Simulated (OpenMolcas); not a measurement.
**A workflow on C8H18O (1-octanol)**

We compute a single-point energy (singlet C8H18O, HF/ANO-RCC-MB), then a single-point energy (singlet C8H18O, CASSCF(8,8)/ANO-RCC-VDZ), then a single-point energy (singlet C8H18O, CASPT2(8,8)/ANO-RCC-VDZ), then the energy (singlet C8H18O, CASPT2(8,8)/ANO-RCC-VDZ) of C8H18O. 

The results are computed with OpenMolcas 26.06.

## Step 1: The system as given

The species is C8H18O (27 atoms), meant as a singlet with charge 0. SMILES: `CCCCCCCCO`. The coordinates come from a GFN2-xTB relaxation. This is one conformer, not always the lowest.

Some bond lengths: C1–C2 1.524 Å, C2–C3 1.529 Å, C3–C4 1.528 Å, C4–C5 1.528 Å, C5–C6 1.528 Å, C6–C7 1.528 Å, C7–C8 1.530 Å, C8–O9 1.408 Å, C1–H10 1.087 Å, C1–H11 1.088 Å, C1–H12 1.088 Å, C2–H13 1.093 Å, C2–H14 1.093 Å, C3–H15 1.093 Å, C3–H16 1.093 Å, C4–H17 1.093 Å. Some angles: C1–C2–C3 113.3°, C2–C3–C4 113.4°, C3–C4–C5 111.4°, C4–C5–C6 113.6°, C5–C6–C7 113.4°, C6–C7–C8 111.6°, C7–C8–O9 113.1°, C1–C2–H13 108.7°, C1–C2–H14 109.4°, C3–C2–H13 108.5°.

## Step 2: The energy at HF/ANO-RCC-MB (DKH2) (run 1)

struct.xyz reads:

```xyz
27

C     -2.236770    -2.619120    -1.001900
C     -2.446610    -1.297200    -1.731670
C     -2.121650    -0.074300    -0.873120
C     -0.635340     0.062210    -0.547640
C     -0.347710     1.351570     0.219770
C      1.139290     1.591100     0.478920
C      1.748420     0.606500     1.475630
C      3.221560     0.916850     1.745760
O      4.025650     0.827530     0.593870
H     -1.188120    -2.770750    -0.759590
H     -2.562650    -3.449750    -1.624390
H     -2.810750    -2.638120    -0.077790
H     -3.490940    -1.232510    -2.046850
H     -1.829070    -1.278240    -2.632810
H     -2.691300    -0.127810     0.057980
H     -2.446900     0.822810    -1.406260
H     -0.062460     0.062010    -1.478320
H     -0.315890    -0.794580     0.045890
H     -0.738360     2.194120    -0.356500
H     -0.881240     1.330740     1.173270
H      1.269870     2.602270     0.871610
H      1.689350     1.533070    -0.462530
H      1.669320    -0.413250     1.089880
H      1.204280     0.651930     2.421100
H      3.333380     1.945710     2.096920
H      3.601970     0.241260     2.528070
H      3.902670    -0.044060     0.200710
```

step1.inp reads:

```
>>> EXPORT MOLCAS_PRINT=2
&GATEWAY
Coord
struct.xyz
Basis
ANO-RCC-MB
Group
NoSym
&SEWARD
&SCF
PrOrbitals
0
```

Command:

```sh
$ export MOLCAS_MEM=1860
$ pymolcas step1.inp > step1.log
```

The log of the run:

```text
--- Start Module: gateway ---
[...]
--- Stop Module: gateway /rc=_RC_ALL_IS_WELL_ ---
--- Start Module: seward ---
[...]
      Basis functions           63
--- Stop Module: seward /rc=_RC_ALL_IS_WELL_ ---
[...]
--- Start Module: scf ---
[...]
       Convergence after   9 Iterations
[...]
::    Total SCF energy                               -388.0363614587
[...]
      Total spin, S                                     0.0000000000
[...]
      Total electronic charge=   74.000000
      Total            charge=   -0.000000
[...]
      Dipole Moment (debye):
      Origin of the operator (angstrom)=    0.3218    0.1407    0.0486
                   X= -1.3849E+00               Y= -1.2041E+00               Z=  5.8885E-01           Total=  1.9273E+00
      Quadrupole Moment (debye*angstrom):
[...]
--- Stop Module: scf /rc=_RC_ALL_IS_WELL_ ---
[...]
```

Wall time 19 s (1 thread of Arm Neoverse V2, shared host); peak memory 0.41 GiB.

## Step 3: The energy at CASSCF(8,8)/ANO-RCC-VDZ (DKH2, RICD fitting) (run 2)

struct.xyz is that of step 2.

step2.input reads:

```
* C8H18O CASSCF
&GATEWAY
COORD
struct.xyz
BASIS
ANO-RCC-MB
GROUP
NoSym
&SEWARD
&RASSCF
FILEORB
$CurrDir/step1.ScfOrb
SPIN
1
NACTEL
8 0 0
INACTIVE
33
RAS2
8
ORBLISTING
Nothing
>>> COPY $Project.RunFile RUNFIL1
>>> COPY $Project.RasOrb INPORB
&GATEWAY
COORD
struct.xyz
BASIS
ANO-RCC-VDZ
GROUP
NoSym
RICD
&SEWARD
>>> COPY $Project.RunFile RUNFIL2
&EXPBAS
&RASSCF
FILEORB
$Project.ExpOrb
SPIN
1
NACTEL
8 0 0
INACTIVE
33
RAS2
8
ORBLISTING
Nothing
ORBAPPEAR
Compact
```

Command:

```sh
$ export MOLCAS_MEM=1860
$ pymolcas step2.input > step2.log
```

The log of the run:

```text
--- Start Module: gateway ---
[...]
      Basis functions           63
[...]
      Number of active orbitals                  8
[...]
      Spin quantum number                      0.0
[...]
      Active orbitals                            8
[...]
      Number of CSFs                          1764
[...]
      Number of root(s) required                 1
[...]
      Convergence after 19 iterations
[...]
      printout of CI-coefficients larger than  0.05 for root  1
      energy=    -388.100861
      conf/sym  11111111     Coeff  Weight
             1  22220000  -0.98043 0.96123
            23  22200020   0.06547 0.00429
            67  22020002   0.06915 0.00478
            75  2ud20u0d  -0.08341 0.00696
            90  20220200   0.06237 0.00389
           108  02222000   0.08807 0.00776
      Natural orbitals and occupation numbers for root  1
      sym 1:   1.976285   1.983261   1.979441   1.982320   0.023413   0.018694   0.017981   0.018606
      ************************************************************************************************************************
      *                                                    Final results                                                     *
[...]
::    RASSCF root number  1 Total energy:   -388.10086122
[...]
      Basis functions          117
[...]
--- Start Module: expbas ---
[...]
      Convergence after 11 iterations
[...]
      Natural orbitals and occupation numbers for root  1
      sym 1:   1.975951   1.983019   1.980312   1.981883   0.024117   0.018575   0.018029   0.018115
      ************************************************************************************************************************
      *                                                    Final results                                                     *
[...]
::    RASSCF root number  1 Total energy:   -388.44154395
[...]
```

Wall time 30 s (1 thread of Arm Neoverse V2, shared host); peak memory 0.41 GiB.

Run 3 isn't shown in full; the table further down has it.

## Step 4: The distorted shape: a single-point energy at CASPT2(8,8)/ANO-RCC-VDZ (DKH2, RICD fitting, ipea shift 0.25 Eh, pt2 variant SS) (run 4)

step4.input reads:

```
* C8H18O CASPT2
&GATEWAY
Coord
27
angstrom
C       -1.975653      -2.635295      -0.923095
C       -2.185493      -1.313375      -1.652865
C       -1.860533      -0.090475      -0.794315
C       -0.374223       0.046035      -0.468835
C       -0.086593       1.335395       0.298575
C        1.400407       1.574925       0.557725
C        2.009537       0.590325       1.554435
C        3.482677       0.900675       1.824565
O        4.286767       0.811355       0.672675
H       -0.927003      -2.786925      -0.680785
H       -2.301533      -3.465925      -1.545585
H       -2.549633      -2.654295       0.001015
H       -3.490940      -1.232510      -2.046850
H       -1.567953      -1.294415      -2.554005
H       -2.430183      -0.143985       0.136785
H       -2.185783       0.806635      -1.327455
H        0.198657       0.045835      -1.399515
H       -0.054773      -0.810755       0.124695
H       -0.477243       2.177945      -0.277695
H       -0.620123       1.314565       1.252075
H        1.530987       2.586095       0.950415
H        1.950467       1.516895      -0.383725
H        1.930437      -0.429425       1.168685
H        1.465397       0.635755       2.499905
H        3.594497       1.929535       2.175725
H        3.863087       0.225085       2.606875
H        4.163787      -0.060235       0.279515
Basis=ANO-RCC-VDZ
Group=NoSym
RICD
&SEWARD
&RASSCF
FileOrb=$CurrDir/step2.RasOrb
Spin=1
Nactel=8 0 0
Inactive=33
Ras2=8
OrbListing=Nothing
OrbAppear=Compact
&CASPT2
Imaginary=0.2
```

Command:

```sh
$ export MOLCAS_MEM=1860
$ pymolcas step4.input > step4.log
```

The log of the run:

```text
--- Start Module: gateway ---
[...]
--- Stop Module: gateway /rc=_RC_ALL_IS_WELL_ ---
[...]
      Basis functions          117
[...]
--- Start Module: rasscf ---
[...]
      Number of active orbitals                  8
[...]
      Spin quantum number                      0.0
[...]
      Active orbitals                            8
[...]
      Number of CSFs                          1764
[...]
      Number of root(s) required                 1
[...]
      Convergence after  9 iterations
[...]
      printout of CI-coefficients larger than  0.05 for root  1
      energy=    -388.411740
      conf/sym  11111111     Coeff  Weight
             1  22220000   0.98041 0.96121
            72  2ud20ud0  -0.06655 0.00443
            90  20220200  -0.06270 0.00393
           108  02222000  -0.09250 0.00856
      Natural orbitals and occupation numbers for root  1
      sym 1:   1.975947   1.983012   1.980396   1.981884   0.024121   0.018571   0.017997   0.018073
      ************************************************************************************************************************
      *                                                    Final results                                                     *
[...]
::    RASSCF root number  1 Total energy:   -388.41174041
[...]
      Total electronic charge=   74.000000
      Total            charge=   -0.000000
[...]
      Dipole Moment (debye):
      Origin of the operator (angstrom)=    0.5809    0.1247    0.1268
                   X= -1.2617E+00               Y= -1.4455E+00               Z=  8.7553E-01           Total=  2.1090E+00
      Quadrupole Moment (debye*angstrom):
[...]
--- Start Module: caspt2 ---
[...]
      E2 (Variational):          -0.7848590118
      Total energy:            -389.1965994288
[...]
      Reference weight:           0.77392
[...]
::    CASPT2 Root  1     Total energy:   -389.19659943
[...]
```

Wall time 17 s (1 thread of Arm Neoverse V2, shared host); peak memory 0.083 GiB.

## Step 5: All runs side by side

```tsv
run	level	integral approximation	active rule	partner	energy (Eh)	dipole moment (D) of the reference	wall time
1	HF/ANO-RCC-MB (DKH2)	none	–	base	-388.036361	1.93	19 s
2	CASSCF(8,8)/ANO-RCC-VDZ (DKH2, RICD fitting)	RICD	frontier window	base	-388.441544	2.31	30 s
3	CASPT2(8,8)/ANO-RCC-VDZ (DKH2, RICD fitting, ipea shift 0.25 Eh, pt2 variant SS)	RICD	frontier window	base	-389.221024	2.31	15 s
4	CASPT2(8,8)/ANO-RCC-VDZ (DKH2, RICD fitting, ipea shift 0.25 Eh, pt2 variant SS)	RICD	frontier window	C2–H13 1.37 Å	-389.196599	2.11	17 s
```

## Step 6: Results

```
                                                          quantity          value
                                     distorted shape: total energy  -389.19660 Eh
                   distorted shape: dipole moment (CASSCF density)         2.11 D
energy change with the C2–H13 bond stretched from 1.093 to 1.366 Å       0.665 eV
```

In words: With the C2–H13 bond stretched from 1.093 to 1.366 Å the energy rises by 0.66 eV (15.3 kcal/mol). The first shape isn't relaxed at this level, so the change isn't measured from a minimum. In run 1 the basis is minimal, so the values are rough. All runs together took 81 s, the longest 30 s.
